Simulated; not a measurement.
# Ir2Ru: one candidate of a structure search, part 4 of 4

The task: take a trial cell of Ir2Ru to zero force and stress.

DFT PBE, scalar-relativistic, plane waves, PAW. The steps go on from the part before.

## (6) Changed: xc lda

Contents of input.yaml:

```yaml
crystal:
  lattice:
    - [2.7420893952, 0.0, 0.0]
    - [-1.3710446976, 2.3747190757, 0.0]
    - [0.0, 0.0, 13.1556339874]
  atoms:
    - { symbol: Ru, position: [0.3333333333, 0.6666666667, 0.6651991616] }
    - { symbol: Ru, position: [0.3333333333, 0.6666666667, 0.3348008384] }
    - { symbol: Ir, position: [0.3333333333, 0.6666666667, 0.0] }
    - { symbol: Ir, position: [0.6666666667, 0.3333333333, 0.8290963385] }
    - { symbol: Ir, position: [0.6666666667, 0.3333333333, 0.1709036615] }
    - { symbol: Ir, position: [0.6666666667, 0.3333333333, 0.5] }
basis:
  ecutwfc: 420
kpoints:
  mp_grid: { grid: [18, 18, 4] }
hamiltonian:
  xc: lda
scf:
  occupations: { method: gaussian, width: 0.1 }
output:
  forces: true
  eigenvalues: true
  stress: true
```

On the command line:

```sh
$ dft run input.yaml --threads 1 --pin off --max-ram 2560MiB --backend cpu --events-out ev --progress --plain --runs-dir out
```

What it wrote, shortened:

```text
Warning: RAYON_NUM_THREADS=1 ignored (pool sized by the plan → 1); use --threads N
[...]
Pseudopotentials: kind: paw
Pseudopotential: Ru, paw, valence charge 16, recommended cutoff 420 eV (normal), Ru.paw
Pseudopotential: Ir, paw, valence charge 17, recommended cutoff 420 eV (normal), Ir.paw
Functional definition: SPW92
[...]
Crystal: 6 atoms, lattice volume = 85.665 Å³
Basis set: ecut = 420 eV, 1681 PW (Γ)
[...]
  atom   3  Ir     0.00000000     0.00000000     0.00000000
  atom   4  Ir    -0.00000000    -0.00000000    -0.05040693
  atom   5  Ir    -0.00000000    -0.00000000     0.05040693
  atom   6  Ir     0.00000000    -0.00000000     0.00000000
[...]
--- Stress (GPa, compression-positive) ---
      -16.429302      -0.000000       0.000000
        0.000000     -16.429302       0.000000
        0.000000       0.000000     -17.008078
  P = ⅓ Tr σ = -16.6222 GPa (-166.222 kbar)
--- Band table (eV; the first three rows and the last of 111) ---
[...]
```

Run time: 61 s. Hardware: 1 thread of Intel Xeon at 2.50GHz (Skylake/Cascade Lake), shared host; peak memory 0.64 GiB.

```tsv
run	ending	energy change	pressure (GPa)	gap (eV)	force (eV/Å)	cycles	time
step 5	converged	-	0.0	0.00	0.00	-	8.6 min
variant	converged	not comparable	-16.6	0.00	0.05	7	61 s
```

After a change of functional the difference of the totals has no physical meaning; the pressure goes from 0.0 to -16.6 GPa and the largest force goes from 0.00 to 0.05 eV/Å. At this fixed cell a lower pressure means that this functional prefers a smaller volume than the reference.

## (7) What came out

This closing draws on all 4 parts. Changes of volume or cell count from the first structure of part 1.

```
                              quantity                                                                        value
symmetry at the end (tolerance 0.05 Å)                                                  space group P-6m2 (No. 187)
                     conventional cell  a = 2.742 Å, b = 2.742 Å, c = 13.156 Å, α = 90.00°, β = 90.00°, γ = 120.00°
                                volume                                                                14.28 Å³/atom
              energy over the elements                                                                 0.00 eV/atom
                       gap on the mesh                                                                 none (metal)
```

**Reading.** The space group P-6m2 (No. 187) is kept, and the volume per atom grows by 2.5 % from the first guess. The formation energy of this structure is too near zero to say whether it is bound against the elements. No finished test with a distortion of lower symmetry is shown, so the end may be a saddle point. Spin-orbit coupling is left out for Ir. Other magnetic orders were not searched.
